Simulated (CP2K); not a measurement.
# C2H8GaN (SMILES [CH3][Ga]([CH3])[NH2]): PM6, part 2 of 2

CP2K 2026.2. Earlier steps stand in the parts before.

## Step 3: The triplet at the same level

The input, calc.py:

```python
import numpy as np
from ase import Atoms
from ase.calculators.cp2k import CP2K

atoms = Atoms(['C', 'Ga', 'C', 'N', 'H', 'H', 'H', 'H', 'H', 'H', 'H', 'H'],
              positions=[(-0.496600, 1.795100, -0.383100),
                         (-0.078800, -0.097900, -0.052000),
                         (1.442300, -0.783000, 0.989400),
                         (-1.206800, -1.333200, -0.779100),
                         (-1.389900, 1.910300, -0.999000),
                         (-0.659300, 2.323300, 0.559900),
                         (0.336100, 2.290100, -0.889200),
                         (1.414300, -0.397200, 2.011600),
                         (1.443400, -1.873300, 1.034100),
                         (2.387700, -0.456700, 0.548400),
                         (-2.017200, -1.104900, -1.329400),
                         (-1.098200, -2.328000, -0.677500)])
atoms.set_cell([14.4, 14.7, 13.3])
atoms.center()
inp = """
&FORCE_EVAL
  METHOD QS
  &DFT
    CHARGE 0
    MULTIPLICITY 3
    UNRESTRICTED_KOHN_SHAM T
    ! Quickstep
    &QS
      METHOD PM6
      EPS_DEFAULT 1.0E-10
      &SE
        &COULOMB
          CUTOFF [angstrom] 50
          RC_RANGE [angstrom] 0
        &END COULOMB
        &EXCHANGE
          CUTOFF [angstrom] 50
          RC_RANGE [angstrom] 0
        &END EXCHANGE
      &END SE
    &END QS
    ! no periodic images
    &POISSON
      PERIODIC NONE
      POISSON_SOLVER ANALYTIC
    &END POISSON
    ! self-consistent field
    &SCF
      SCF_GUESS ATOMIC
      EPS_SCF 1.0E-06
      MAX_SCF 80
      ADDED_MOS 4
      &DIAGONALIZATION
        ALGORITHM STANDARD
      &END DIAGONALIZATION
      &MIXING
        METHOD DIRECT_P_MIXING
        ALPHA 0.4
      &END MIXING
    &END SCF
    &PRINT
      &MOMENTS
        PERIODIC F
        REFERENCE COM
        MAX_MOMENT 1
      &END MOMENTS
      &MO ON
        ENERGIES T
        OCCUPATION_NUMBERS T
        NDIGITS 6
        &EACH
          QS_SCF 0
        &END EACH
        ADD_LAST NUMERIC
      &END MO
      &HIRSHFELD OFF
      &END HIRSHFELD
    &END PRINT
  &END DFT
  &SUBSYS
  &END SUBSYS
&END FORCE_EVAL
"""
calc = CP2K(command="cp2k.psmp -s", label="qs", inp=inp, basis_set=None, basis_set_file=None, potential_file=None, pseudo_potential=None, xc=None, cutoff=None, max_scf=None, charge=None, uks=False,
            force_eval_method=None, print_level="LOW", poisson_solver=None, stress_tensor=False)
atoms.calc = calc
print("E / eV:", round(atoms.get_potential_energy(), 6))
forces = atoms.get_forces()
print(np.array2string(forces, precision=5, suppress_small=True))
print("largest force / (eV/A): %.4f" % np.linalg.norm(forces, axis=1).max())
```

On the command line:

```sh
OMP_NUM_THREADS=1 python calc.py
```

The program printed:

```text
E / eV: -589.878572
[[ 0.26334  0.19531  0.17345]
 [ 2.5382   2.77611  1.63042]
 [ 0.18651  0.29541  0.11854]
 [-2.45016 -2.67675 -1.56611]
 [-0.05506  0.03522 -0.03948]
 [-0.04954  0.13585  0.09168]
 [ 0.07019  0.13321 -0.08412]
 [ 0.05404  0.00308  0.1634 ]
 [ 0.02261 -0.06884  0.01875]
 [ 0.17028 -0.00285 -0.01415]
 [-0.60821 -0.10314 -0.41155]
 [-0.1422  -0.7226  -0.08083]]
largest force / (eV/A): 4.0997
```

qs.out:

```text
CP2K| version string:                                       CP2K version 2026.2
 CP2K| Input file name                                                    qs.inp

 GLOBAL| Basis set file name                                           BASIS_SET
 GLOBAL| Potential file name                                           POTENTIAL
 GLOBAL| Coordinate file name                                      __STD_INPUT__
 GLOBAL| Method name                                                        CP2K
 GLOBAL| Project name                                                         qs
 GLOBAL| Run type                                                   ENERGY_FORCE
 GLOBAL| FFT library                                                       FFTW3
 GLOBAL| Diagonalization library                                       ScaLAPACK
 GLOBAL| Global print level                                                  LOW
 GLOBAL| Total number of message passing processes                             1
 GLOBAL| Number of threads for this process                                    1
 GLOBAL| CPU model name                                                  UNKNOWN

 GENERATE|  Preliminary Number of Bonds generated:                             0
 GENERATE|  Achieved consistency in connectivity generation.

 *** WARNING in qs_kind_types.F:2264 :: Information provided in the input ***
 *** file regarding BASIS for KIND <C> will be ignored!                   ***

 *** WARNING in qs_kind_types.F:2264 :: Information provided in the input ***
 *** file regarding BASIS for KIND <Ga> will be ignored!                  ***

 *** WARNING in qs_kind_types.F:2264 :: Information provided in the input ***
 *** file regarding BASIS for KIND <N> will be ignored!                   ***

 *** WARNING in qs_kind_types.F:2264 :: Information provided in the input ***
 *** file regarding BASIS for KIND <H> will be ignored!                   ***

                                   2008 - 2015

 SEMIEMPIRICAL|                             Coulomb Integral cutoff/taper values
 SEMIEMPIRICAL| Cutoff [a.u.]                                             94.486
 SEMIEMPIRICAL| Taper  [a.u.]                                             94.486
 SEMIEMPIRICAL| Range  [a.u.]                                              0.000

 SEMIEMPIRICAL|                            Exchange Integral cutoff/taper values
 SEMIEMPIRICAL| Cutoff [a.u.]                                             94.486
 SEMIEMPIRICAL| Taper  [a.u.]                                             94.486
 SEMIEMPIRICAL| Range  [a.u.]                                              0.000

 TOTAL NUMBERS AND MAXIMUM NUMBERS

  Total number of            - Atomic kinds:                                   4
                             - Atoms:                                         12
                             - Shell sets:                                    16
                             - Shells:                                        16
                             - Primitive Cartesian functions:                 96
                             - Cartesian basis functions:                     24
                             - Spherical basis functions:                     24

  Maximum angular momentum of the orbital basis functions:                     1

 SCF PARAMETERS         Density guess:                                    ATOMIC
                        --------------------------------------------------------
                        max_scf:                                              80
                        max_scf_history:                                       0
                        max_diis:                                              4
                        --------------------------------------------------------
                        eps_scf:                                        1.00E-06
                        eps_scf_history:                                0.00E+00
                        eps_diis:                                       1.00E-01
                        eps_eigval:                                     1.00E-05
                        --------------------------------------------------------
                        level_shift [a.u.]:                             0.000000
                        added MOs                                         4    4
                        --------------------------------------------------------
                        Mixing method:                           DIRECT_P_MIXING
                        --------------------------------------------------------
                        No outer SCF

 Extrapolation method: initial_guess

 Spin 1

 Number of electrons:                                                         13
 Number of occupied orbitals:                                                 13
 Number of molecular orbitals:                                                17

 Spin 2

 Number of electrons:                                                         11
 Number of occupied orbitals:                                                 11
 Number of molecular orbitals:                                                15

 Number of orbital functions:                                                 24
 Number of independent orbital functions:                                     24

 SCF WAVEFUNCTION OPTIMIZATION

  Step     Update method      Time    Convergence         Total energy    Change
  ------------------------------------------------------------------------------
     1 P_Mix/Diag. 0.40E+00    0.0     0.55576030       -14.6527436647 -1.47E+01
     2 P_Mix/Diag. 0.40E+00    0.0     0.30971609       -16.9335801061 -2.28E+00
     3 P_Mix/Diag. 0.40E+00    0.0     0.17053979       -18.6321652778 -1.70E+00
     4 P_Mix/Diag. 0.40E+00    0.0     0.10163806       -19.7742586831 -1.14E+00
     5 P_Mix/Diag. 0.40E+00    0.0     0.06377528       -20.5055150781 -7.31E-01
     6 DIIS/Diag.  0.40E-02    0.0     0.07101867       -20.9617429084 -4.56E-01
     7 DIIS/Diag.  0.20E-02    0.0     0.01702827       -21.6774640565 -7.16E-01
     8 DIIS/Diag.  0.29E-02    0.0     0.02922989       -21.6772961546  1.68E-04
     9 DIIS/Diag.  0.48E-02    0.0     0.01411170       -21.6760154538  1.28E-03
    10 DIIS/Diag.  0.44E-02    0.0     0.02574692       -21.6763991747 -3.84E-04
    11 DIIS/Diag.  0.13E-02    0.0     0.00791850       -21.6775794447 -1.18E-03
    12 DIIS/Diag.  0.43E-03    0.0     0.00177071       -21.6776333852 -5.39E-05
    13 DIIS/Diag.  0.16E-03    0.0     0.00098962       -21.6776382745 -4.89E-06
    14 DIIS/Diag.  0.26E-04    0.0     0.00019335       -21.6776395173 -1.24E-06
    15 DIIS/Diag.  0.14E-04    0.0     0.00005254       -21.6776395920 -7.47E-08
    16 DIIS/Diag.  0.72E-05    0.0     0.00003001       -21.6776395988 -6.82E-09
    17 DIIS/Diag.  0.24E-05    0.0     0.00001140       -21.6776396013 -2.44E-09
    18 DIIS/Diag.  0.14E-05    0.0     0.00000703       -21.6776396016 -3.08E-10
    19 DIIS/Diag.  0.67E-06    0.0     0.00000306       -21.6776396017 -1.03E-10
    20 DIIS/Diag.  0.57E-06    0.0     0.00000538       -21.6776396017 -3.22E-11
    21 DIIS/Diag.  0.47E-06    0.0     0.00000146       -21.6776396018 -4.51E-11
    22 DIIS/Diag.  0.44E-06    0.0     0.00000267       -21.6776396018 -9.11E-12
    23 DIIS/Diag.  0.38E-06    0.0     0.00000173       -21.6776396018 -1.76E-11
    24 DIIS/Diag.  0.35E-06    0.0     0.00000157       -21.6776396018 -9.96E-12
    25 DIIS/Diag.  0.38E-06    0.0     0.00000101       -21.6776396018  7.70E-12
    26 DIIS/Diag.  0.36E-06    0.0     0.00000092       -21.6776396018 -5.81E-12

  *** SCF run converged in    26 steps ***

  Core-core repulsion energy [eV]:                           1358.85197849623501
  Core Hamiltonian energy [eV]:                              -928.15325105379156
  Two-electron integral energy [eV]:                        -2041.15459950207423
  Electronic energy [eV]:                                   -1948.73055080482845

  Total energy [eV]:                                         -589.87857230859379

  Atomic reference energy [eV]:                               593.14887549663001
  Heat of formation [kcal/mol]:                                75.41498906763870

 MO| ALPHA EIGENVALUES AND OCCUPATION NUMBERS
 MO|
 MO|  Index      Eigenvalue [a.u.]        Eigenvalue [eV]             Occupation
 MO|      1              -1.135842             -30.907823               1.000000
 MO|      2              -0.878935             -23.917024               1.000000
 MO|      3              -0.878721             -23.911224               1.000000
 MO|      4              -0.659815             -17.954487               1.000000
 MO|      5              -0.638799             -17.382604               1.000000
 MO|      6              -0.512619             -13.949080               1.000000
 MO|      7              -0.499942             -13.604124               1.000000
 MO|      8              -0.479270             -13.041588               1.000000
 MO|      9              -0.476938             -12.978141               1.000000
 MO|     10              -0.469964             -12.788369               1.000000
 MO|     11              -0.458456             -12.475216               1.000000
 MO|     12              -0.378540             -10.300589               1.000000
 MO|     13              -0.215624              -5.867432               1.000000
 MO|     14               0.038227               1.040220               0.000000
 MO|     15               0.108368               2.948840               0.000000
 MO|     16               0.151687               4.127622               0.000000
 MO|     17               0.165839               4.512704               0.000000
 MO| Sum:                                                              13.000000
 MO| E(Fermi):           -0.215624 a.u.         -5.867432 eV
 MO| Band gap:            0.253852 a.u.          6.907652 eV

 MO| BETA EIGENVALUES AND OCCUPATION NUMBERS
 MO|
 MO|  Index      Eigenvalue [a.u.]        Eigenvalue [eV]             Occupation
 MO|      1              -1.041603             -28.343449               1.000000
 MO|      2              -0.877189             -23.869533               1.000000
 MO|      3              -0.875691             -23.828764               1.000000
 MO|      4              -0.625202             -17.012599               1.000000
 MO|      5              -0.601068             -16.355887               1.000000
 MO|      6              -0.494613             -13.459112               1.000000
 MO|      7              -0.484694             -13.189200               1.000000
 MO|      8              -0.474996             -12.925312               1.000000
 MO|      9              -0.467998             -12.734862               1.000000
 MO|     10              -0.421397             -11.466786               1.000000
 MO|     11              -0.368377             -10.024060               1.000000
 MO|     12              -0.046411              -1.262894               0.000000
 MO|     13               0.076253               2.074955               0.000000
 MO|     14               0.091520               2.490394               0.000000
 MO|     15               0.142027               3.864756               0.000000
 MO| Sum:                                                              11.000000
 MO| E(Fermi):           -0.368377 a.u.        -10.024060 eV
 MO| Band gap:            0.321967 a.u.          8.761166 eV

 SE_DIPOLE| Dipole type                                             non-periodic
 SE_DIPOLE| Moment [a.u.]           0.69179540       0.75731929       0.44516830
 SE_DIPOLE| Moment [Debye]          1.75836836       1.92491345       1.13150485
 SE_DIPOLE| Derivative [a.u.]       0.00000000       0.00000000       0.00000000

 ENERGY| Total FORCE_EVAL ( QS ) energy [hartree]            -21.677639601802369

 -------------------------------------------------------------------------------
 -                                                                             -
 -                                T I M I N G                                  -
 -                                                                             -
 -------------------------------------------------------------------------------
 SUBROUTINE                       CALLS  ASD         SELF TIME        TOTAL TIME
                                MAXIMUM       AVERAGE  MAXIMUM  AVERAGE  MAXIMUM
 CP2K                                 1  1.0    0.036    0.036    0.102    0.102
 qs_forces                            1  2.0    0.000    0.000    0.057    0.057
 qs_energies                          1  3.0    0.000    0.000    0.054    0.054
 scf_env_do_scf                       1  4.0    0.000    0.000    0.053    0.053
 scf_env_do_scf_inner_loop           26  5.0    0.001    0.001    0.053    0.053
 qs_scf_new_mos                      26  6.0    0.000    0.000    0.037    0.037
 calculate_dm_sparse                 52  7.0    0.000    0.000    0.023    0.023
 cp_dbcsr_plus_fm_fm_t               52  8.0    0.000    0.000    0.023    0.023
 dbcsr_multiply_generic              52  9.0    0.001    0.001    0.017    0.017
 rebuild_ks_matrix                   27  6.9    0.000    0.000    0.013    0.013
 build_se_fock_matrix                27  7.9    0.000    0.000    0.013    0.013
 qs_ks_update_qs_env                 26  6.0    0.000    0.000    0.012    0.012
 build_fock_matrix_coulomb           27  8.9    0.003    0.003    0.010    0.010
 make_m2s                           104 10.0    0.001    0.001    0.009    0.009
 read_input                           1  2.0    0.004    0.004    0.006    0.006
 -------------------------------------------------------------------------------

 -------------------------------------------------------------------------------
```

Wall time 0.74 s (1 thread of Arm Neoverse V2, shared host).

## Step 4: Results

What follows sums up all 2 parts.

At PM6:

| quantity | value |
| --- | --- |
| singlet: total energy | -21.79272 Eh |
| singlet: dipole moment | 0.40 D |
| singlet: heat of formation | 3.2 kcal/mol |
| triplet: total energy | -21.67764 Eh |
| triplet: dipole moment | 2.84 D |
| triplet: HOMO energy (highest over α and β) | -5.87 eV |
| triplet: LUMO energy (lowest over α and β) | -1.26 eV |
| triplet: heat of formation | 75.4 kcal/mol |
| vertical energy of the triplet above the singlet | 3.132 eV |

What this shows: At this shape the triplet lies 3.13 eV (72 kcal/mol) above the singlet.
